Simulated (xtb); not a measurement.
# C3H11OPSi+ (SMILES CC(C)O[SiH2][PH2+]): GFN1-xTB

Aim: an optimisation with harmonic vibrations of C3H11OPSi+. 

The results are computed with xtb 6.7.1.

1 further run of the same task is left out (set aside as unsound or not needed).

**1. The system as given**

C3H11OPSi+: 17 atoms, total charge +1, spin state doublet. SMILES: `CC(C)O[SiH2][PH2+]`. The coordinates come from a GFN2-xTB relaxation. This is one conformer, not always the lowest. The run starts from this shape.

Bond lengths: C1–C2 1.517 Å, C2–C3 1.517 Å, C2–O4 1.436 Å, O4–Si5 1.584 Å, Si5–P6 2.385 Å, C1–H7 1.086 Å, C1–H8 1.088 Å, C1–H9 1.087 Å, C2–H10 1.096 Å, C3–H11 1.088 Å, C3–H12 1.086 Å, C3–H13 1.087 Å, Si5–H14 1.457 Å, Si5–H15 1.455 Å, P6–H16 1.391 Å, P6–H17 1.390 Å. Some angles: C1–C2–C3 112.7°, C1–C2–O4 109.3°, C3–C2–O4 109.4°, C2–O4–Si5 141.1°, O4–Si5–P6 89.8°, C1–C2–H10 110.3°, C3–C2–H10 110.2°, O4–C2–H10 104.6°, C2–C1–H7 109.5°, C2–C1–H8 110.4°.

**2. An optimisation with harmonic vibrations at GFN1-xTB**

mol.xyz

```xyz
17
start
C      0.25634000    -1.77149000     0.73321000
C      0.79596000    -0.36427000     0.55943000
C      1.96620000    -0.29977000    -0.40420000
O     -0.25606000     0.49395000     0.09198000
Si    -1.13893000     0.77553000    -1.19230000
P     -2.45820000     2.31453000     0.06430000
H      1.02113000    -2.40113000     1.17846000
H     -0.02513000    -2.19083000    -0.22996000
H     -0.61094000    -1.77234000     1.38834000
H      1.08225000     0.05465000     1.53037000
H      1.68331000    -0.71728000    -1.36829000
H      2.79652000    -0.87451000    -0.00410000
H      2.29492000     0.72647000    -0.54400000
H     -2.09987000    -0.25294000    -1.56759000
H     -0.51389000     1.59288000    -2.22047000
H     -3.14335000     1.63215000     1.06443000
H     -1.65026000     3.05442000     0.92038000
```

Run with:

```bash
$ xtb mol.xyz --ohess vtight --gfn 1 --chrg 1 -u 1 | tee xtb.out
```

Log:

```text
* xtb version 6.7.1
[...]
          :  # basis functions                  58          :
[...]
          :  # electrons                        37          :
[...]
          :  Hamiltonian                  GFN1-xTB          :
[...]
          :  net charge                          1          :
          :  unpaired electrons                  1          :
[...]
   *** convergence criteria satisfied after 11 iterations ***
[...]
   *** GEOMETRY OPTIMIZATION CONVERGED AFTER 38 ITERATIONS ***
[...]
   *** convergence criteria satisfied after 3 iterations ***
[...]
         ::                     SUMMARY                     ::
         :::::::::::::::::::::::::::::::::::::::::::::::::::::
         :: total energy             -21.091199781611 Eh    ::
         :: gradient norm              0.000036398217 Eh/a0 ::
         :: HOMO-LUMO gap              4.933730006934 eV    ::
         ::.................................................::
         :: SCC energy               -21.300950016191 Eh    ::
         :: -> electrostatic           0.108268911993 Eh    ::
         :: repulsion energy           0.216471760820 Eh    ::
         :: dispersion energy         -0.006721526240 Eh    ::
         :: halogen bond corr.         0.000000000000 Eh    ::
         :: add. restraining           0.000000000000 Eh    ::
         :: total charge               1.000000000369 e     ::
         :::::::::::::::::::::::::::::::::::::::::::::::::::::
[...]
        19        1.0000           -0.5947792             -16.1848 (HOMO)
        20                         -0.4134680             -11.2510 (LUMO)
[...]
     #   Z sym  total        # sym  WBO       # sym  WBO       # sym  WBO
 ---------------------------------------------------------------------------
     1   6      3.990 --     2      1.004     9      0.981     7      0.980
                             8      0.980
     2   6      3.845 --     1      1.004     3      0.988    10      0.949
                             4      0.835
     3   6      3.972 --     2      0.988    13      0.982    11      0.981
                            12      0.979
     4   8      2.507 --     5      1.569     2      0.835
     5  14      4.292 --     4      1.569    15      0.881    14      0.878
                             6      0.779
     6  15      2.817 --    17      0.922    16      0.922     5      0.779
     7   1      0.997 --     1      0.980
     8   1      0.994 --     1      0.980
     9   1      0.999 --     1      0.981
[...]
 projected vibrational frequencies (cm⁻¹)
eigval :       -0.00    -0.00     0.00     0.00     0.00     0.00
eigval :        9.47    54.22    76.20   121.32   158.34   180.06
eigval :      215.12   330.85   363.48   374.64   407.69   434.10
eigval :      465.32   476.37   606.88   649.22   691.44   817.61
eigval :      902.81   928.68   951.16  1066.87  1093.51  1134.03
eigval :     1139.20  1179.50  1272.90  1310.73  1363.57  1377.77
eigval :     1442.65  1446.38  1451.71  1459.08  2205.75  2217.78
eigval :     2326.85  2376.02  2964.49  3040.00  3041.70  3088.94
[...]
         ::                  THERMODYNAMIC                  ::
         :::::::::::::::::::::::::::::::::::::::::::::::::::::
         :: total free energy         -20.998809300380 Eh   ::
         ::.................................................::
         :: total energy              -21.091199781611 Eh   ::
         :: zero point energy           0.128728856723 Eh   ::
         :: G(RRHO) w/o ZPVE           -0.036338375493 Eh   ::
         :: G(RRHO) contrib.            0.092390481230 Eh   ::
         :::::::::::::::::::::::::::::::::::::::::::::::::::::
[...]
          | TOTAL ENERGY              -21.091199781611 Eh   |
          | TOTAL ENTHALPY            -20.950766012639 Eh   |
          | TOTAL FREE ENERGY         -20.998809300380 Eh   |
          | GRADIENT NORM               0.000036397261 Eh/α |
[...]
```

Standard error:

```text
normal termination of xtb
```

It took 1.9 s on 1 thread of Arm Neoverse V2, shared host.

**3. Summary of results**

Level: GFN1-xTB.

| quantity | value |
| --- | --- |
| total energy at the end | -21.09120 Eh |
| HOMO energy (partly filled) | -16.18 eV |
| LUMO energy | -11.25 eV |
| dispersion energy | -17.65 kJ/mol |
| lowest harmonic wavenumber | 9 cm⁻¹ |
| highest harmonic wavenumber | 3100 cm⁻¹ |
| zero-point energy | 338.0 kJ/mol |

At the final geometry: Bond lengths: C1–C2 1.521 Å, C2–C3 1.525 Å, C2–O4 1.437 Å, O4–Si5 1.584 Å, Si5–P6 2.296 Å, C1–H7 1.089 Å, C1–H8 1.090 Å, C1–H9 1.089 Å, C2–H10 1.100 Å, C3–H11 1.090 Å, C3–H12 1.089 Å, C3–H13 1.089 Å, Si5–H14 1.449 Å, Si5–H15 1.448 Å, P6–H16 1.388 Å, P6–H17 1.388 Å. Some angles: C1–C2–C3 113.0°, C1–C2–O4 109.1°, C3–C2–O4 108.7°, C2–O4–Si5 174.1°, O4–Si5–P6 107.9°, C1–C2–H10 109.9°, C3–C2–H10 109.4°, O4–C2–H10 106.6°, C2–C1–H7 109.4°, C2–C1–H8 110.2°. All 45 modes are real, though the softest (9 cm⁻¹) is within numerical noise.
